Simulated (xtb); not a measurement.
**C3H7Si2 (SMILES [SiH3][C]1C=C[SiH2]1): a chain of runs**

Aim: a structure relaxation (GFN2-xTB), then vibrational wavenumbers, then the harmonic vibrations (GFN2-xTB) of C3H7Si2. 

The results are computed with xtb 6.7.1 later snapshot.

## 1. The structure to begin with

The species is C3H7Si2 (12 atoms), meant as a doublet with charge 0. SMILES: `[SiH3][C]1C=C[SiH2]1`. The shape is that of a GFN2-xTB optimisation. The run starts from this shape.

Bond lengths: Si1–C2 1.858 Å, C2–C3 1.406 Å, C3–C4 1.380 Å, C2–Si5 1.916 Å, C4–Si5 1.891 Å, Si1–H6 1.467 Å, Si1–H7 1.471 Å, Si1–H8 1.467 Å, C3–H9 1.081 Å, C4–H10 1.077 Å, Si5–H11 1.461 Å, Si5–H12 1.461 Å. Some angles: Si1–C2–C3 128.3°, Si1–C2–Si5 140.9°, C3–C2–Si5 90.9°, C2–C3–C4 105.3°, C3–C4–Si5 92.7°, C2–Si5–C4 71.2°, C2–Si1–H6 110.3°, C2–Si1–H7 110.4°, C2–Si1–H8 108.8°, C2–C3–H9 126.8°.

## 2. A geometry optimisation at GFN2-xTB (run 1)

coord

```
$coord
     -3.590857582014      0.800091143905      1.374530091269  si
     -0.361523504902      0.110530081029      0.181923934018  c
      1.845884478534      1.557833525358      0.480406175402  c
      3.706508820841      0.244473868743     -0.791077150291  c
      1.449665601984     -2.350479148332     -1.758635823360  si
     -3.456233492896      2.310454749012      3.694905902436  h
     -5.043508951275      2.220069148472     -0.523302958431  h
     -4.883562532087     -1.597461082191      1.885965569638  h
      2.025578535725      3.321571609255      1.496870960577  h
      5.664038318818      0.764696573591     -0.998947024000  h
      0.828021296027     -2.551016884677     -4.440554036691  h
      1.815989011243     -4.830763584165     -0.602104537828  h
$end
```

The run is started by

```sh
$ xtb coord -u 1 -o vtight | tee out.txt
```

Standard output:

```text
* xtb version 6.7.1
[...]
          :  # basis functions                  39          :
[...]
          :  # electrons                        27          :
[...]
          :  Hamiltonian                  GFN2-xTB          :
[...]
          :  net charge                          0          :
          :  unpaired electrons                  1          :
[...]
   *** convergence criteria satisfied after 13 iterations ***
[...]
   *** GEOMETRY OPTIMIZATION CONVERGED AFTER 167 ITERATIONS ***
[...]
   *** convergence criteria satisfied after 3 iterations ***
[...]
         ::                     SUMMARY                     ::
         :::::::::::::::::::::::::::::::::::::::::::::::::::::
         :: total energy             -13.321788113353 Eh    ::
         :: gradient norm              0.000024399922 Eh/a0 ::
         :: HOMO-LUMO gap              2.845194340875 eV    ::
         ::.................................................::
         :: SCC energy               -13.509984701860 Eh    ::
         :: -> isotropic ES            0.022870038879 Eh    ::
         :: -> anisotropic ES          0.005213039679 Eh    ::
         :: -> anisotropic XC          0.010268600450 Eh    ::
         :: -> dispersion             -0.008796655931 Eh    ::
         :: repulsion energy           0.188196588508 Eh    ::
         :: add. restraining           0.000000000000 Eh    ::
         :: total charge               0.000000000000 e     ::
         :::::::::::::::::::::::::::::::::::::::::::::::::::::
[...]
        14        1.0000           -0.3153133              -8.5801 (HOMO)
        15                         -0.2107543              -5.7349 (LUMO)
[...]
     #   Z          covCN         q      C6AA      α(0)
     1  14          3.639     0.425    99.505    19.131
     2   6          2.857    -0.212    33.628     9.505
     3   6          3.328    -0.022    26.213     8.131
     4   6          2.908    -0.149    31.828     9.251
     5  14          4.023     0.452    97.858    18.916
     6   1          0.918    -0.116     6.150     3.879
     7   1          0.917    -0.118     6.230     3.904
     8   1          0.917    -0.120     6.321     3.932
     9   1          0.925     0.009     2.912     2.668
    10   1          0.926     0.019     2.755     2.596
    11   1          0.919    -0.084     5.030     3.508
    12   1          0.919    -0.084     5.027     3.507
[...]
molecular dipole:
                 x           y           z       tot (Debye)
 q only:        0.085      -0.466      -0.359
   full:        0.228      -0.202      -0.205       0.934
molecular quadrupole (traceless):
[...]
          | TOTAL ENERGY              -13.321788113353 Eh   |
          | GRADIENT NORM               0.000024399922 Eh/α |
          | HOMO-LUMO GAP               2.845194340875 eV   |
           -------------------------------------------------
[...]
```

Standard error:

```text
normal termination of xtb
```

It took 0.66 s on 1 thread of Arm Neoverse V2, shared host.

The path in brief:

```tsv
step	energy from the first frame kept (eV)
0	0.0000
7	-0.0003
14	-0.0006
21	-0.0008
28	-0.0010
35	-0.0013
42	-0.0015
49	-0.0017
56	-0.0018
63	-0.0020
70	-0.0021
77	-0.0023
84	-0.0024
91	-0.0025
98	-0.0026
105	-0.0026
112	-0.0027
119	-0.0028
126	-0.0028
133	-0.0028
140	-0.0029
147	-0.0029
154	-0.0029
161	-0.0030
166	-0.0030
```

After the run. Bond lengths: Si1–C2 1.858 Å, C2–C3 1.405 Å, C3–C4 1.381 Å, C2–Si5 1.915 Å, C4–Si5 1.890 Å, Si1–H6 1.466 Å, Si1–H7 1.469 Å, Si1–H8 1.468 Å, C3–H9 1.081 Å, C4–H10 1.077 Å, Si5–H11 1.462 Å, Si5–H12 1.462 Å. Some angles: Si1–C2–C3 128.5°, Si1–C2–Si5 140.7°, C3–C2–Si5 90.8°, C2–C3–C4 105.3°, C3–C4–Si5 92.7°, C2–Si5–C4 71.2°, C2–Si1–H6 110.1°, C2–Si1–H7 109.8°, C2–Si1–H8 109.5°, C2–C3–H9 126.7°.

## 3. Vibrational wavenumbers at GFN2-xTB (run 2)

mol.coord

```
$coord
     -3.592085903995      0.801527335760      1.370164823921  si
     -0.362581751532      0.121528287075      0.174346132258  c
      1.885077398359      1.457715835275      0.635892840937  c
      3.730262678228      0.182453057333     -0.696401871447  c
      1.409074284827     -2.239079793285     -1.921095578295  si
     -3.519860571512      2.917869417251      3.156031600737  h
     -5.262433722813      1.449986855425     -0.750240168738  h
     -4.600368175050     -1.449230964976      2.641307998912  h
      2.097860559992      3.127742400652      1.793879215585  h
      5.709580718422      0.641769889184     -0.810522432113  h
      0.843989481780     -2.192894886799     -4.624140929698  h
      1.661522797816     -4.819387432894     -0.969240529321  h
$end
```

The run is started by

```sh
$ xtb mol.coord --uhf 1 --gfn2 --hess --parallel 1 | tee run.log
```

Standard output (excerpt; [...] marks lines left out):

```text
* xtb version 6.7.1
[...]
          :  # basis functions                  39          :
[...]
          :  # electrons                        27          :
[...]
          :  Hamiltonian                  GFN2-xTB          :
[...]
          :  net charge                          0          :
          :  unpaired electrons                  1          :
[...]
   *** convergence criteria satisfied after 13 iterations ***
[...]
         ::                     SUMMARY                     ::
         :::::::::::::::::::::::::::::::::::::::::::::::::::::
         :: total energy             -13.321788112716 Eh    ::
         :: gradient norm              0.000025132114 Eh/a0 ::
         :: HOMO-LUMO gap              2.845145574170 eV    ::
         ::.................................................::
         :: SCC energy               -13.509984331732 Eh    ::
         :: -> isotropic ES            0.022863802986 Eh    ::
         :: -> anisotropic ES          0.005212810491 Eh    ::
         :: -> anisotropic XC          0.010268752031 Eh    ::
         :: -> dispersion             -0.008796532827 Eh    ::
         :: repulsion energy           0.188196219016 Eh    ::
         :: add. restraining           0.000000000000 Eh    ::
         :: total charge              -0.000000000000 e     ::
         :::::::::::::::::::::::::::::::::::::::::::::::::::::
[...]
        14        1.0000           -0.3153129              -8.5801 (HOMO)
        15                         -0.2107543              -5.7349 (LUMO)
[...]
molecular dipole:
                 x           y           z       tot (Debye)
 q only:        0.085      -0.466      -0.359
   full:        0.228      -0.202      -0.205       0.934
molecular quadrupole (traceless):
[...]
          | TOTAL ENERGY              -13.321788113369 Eh   |
          | TOTAL ENTHALPY            -13.238304749681 Eh   |
          | TOTAL FREE ENERGY         -13.278355971256 Eh   |
          | GRADIENT NORM               0.000025126470 Eh/α |
[...]
```

Standard error:

```text
normal termination of xtb
```

Wall time 0.32 s (1 thread of Arm Neoverse V2, shared host).

## 4. Vibrational wavenumbers at GFN2-xTB (intensities PTB) (run 3)

struc.tmol

```
$coord
     -3.592085903995      0.801527335760      1.370164823921  si
     -0.362581751532      0.121528287075      0.174346132258  c
      1.885077398359      1.457715835275      0.635892840937  c
      3.730262678228      0.182453057333     -0.696401871447  c
      1.409074284827     -2.239079793285     -1.921095578295  si
     -3.519860571512      2.917869417251      3.156031600737  h
     -5.262433722813      1.449986855425     -0.750240168738  h
     -4.600368175050     -1.449230964976      2.641307998912  h
      2.097860559992      3.127742400652      1.793879215585  h
      5.709580718422      0.641769889184     -0.810522432113  h
      0.843989481780     -2.192894886799     -4.624140929698  h
      1.661522797816     -4.819387432894     -0.969240529321  h
$end
```

The run is started by

```sh
$ xtb --hess --raman --uhf 1 --ptb -- struc.tmol > struc.out
```

Standard output (excerpt; [...] marks lines left out):

```text
* xtb version 6.7.1
[...]
          :  # basis functions                  39          :
[...]
          :  # electrons                        27          :
[...]
          :  Hamiltonian                  GFN2-xTB          :
[...]
          :  net charge                          0          :
          :  unpaired electrons                  1          :
[...]
   *** convergence criteria satisfied after 13 iterations ***
[...]
         ::                     SUMMARY                     ::
         :::::::::::::::::::::::::::::::::::::::::::::::::::::
         :: total energy             -13.321788112716 Eh    ::
         :: gradient norm              0.000025132114 Eh/a0 ::
         :: HOMO-LUMO gap              2.845145574170 eV    ::
         ::.................................................::
         :: SCC energy               -13.509984331732 Eh    ::
         :: -> isotropic ES            0.022863802986 Eh    ::
         :: -> anisotropic ES          0.005212810491 Eh    ::
         :: -> anisotropic XC          0.010268752031 Eh    ::
         :: -> dispersion             -0.008796532827 Eh    ::
         :: repulsion energy           0.188196219016 Eh    ::
         :: add. restraining           0.000000000000 Eh    ::
         :: total charge              -0.000000000000 e     ::
         :::::::::::::::::::::::::::::::::::::::::::::::::::::
[...]
        14        1.0000           -0.3153129              -8.5801 (HOMO)
        15                         -0.2107543              -5.7349 (LUMO)
[...]
molecular dipole:
                 x           y           z       tot (Debye)
 q only:        0.085      -0.466      -0.359
   full:        0.228      -0.202      -0.205       0.934
molecular quadrupole (traceless):
[...]
          | TOTAL ENERGY              -13.321788113369 Eh   |
          | TOTAL ENTHALPY            -13.238304749681 Eh   |
          | TOTAL FREE ENERGY         -13.278355971256 Eh   |
          | GRADIENT NORM               0.000025126470 Eh/α |
[...]
```

Standard error:

```text
normal termination of xtb
```

Wall time 3.2 s (1 thread of Arm Neoverse V2, shared host).

## 5. What came out

| quantity | value |
| --- | --- |
| run 1, GFN2-xTB: total energy at the end | -13.32179 Eh |
| run 1, GFN2-xTB: dipole moment | 0.93 D |
| run 1, GFN2-xTB: HOMO energy (partly filled) | -8.58 eV |
| run 1, GFN2-xTB: LUMO energy | -5.73 eV |
| run 1, GFN2-xTB: dispersion energy | -23.10 kJ/mol |
| run 1, GFN2-xTB: mean polarisability (D4 model) | 88.9 bohr³ |
| run 2, GFN2-xTB: lowest harmonic wavenumber | 38 cm⁻¹ |
| run 2, GFN2-xTB: highest harmonic wavenumber | 3085 cm⁻¹ |
| run 2, GFN2-xTB: zero-point energy | 196.6 kJ/mol |

In words: The optimisation (run 1, GFN2-xTB) took 167 steps and changed the energy by -0.003 eV. All 30 modes (run 2, GFN2-xTB) are real, so the shape is a minimum at this level. All 30 modes (run 3, GFN2-xTB) are real, so the shape is a minimum at this level.
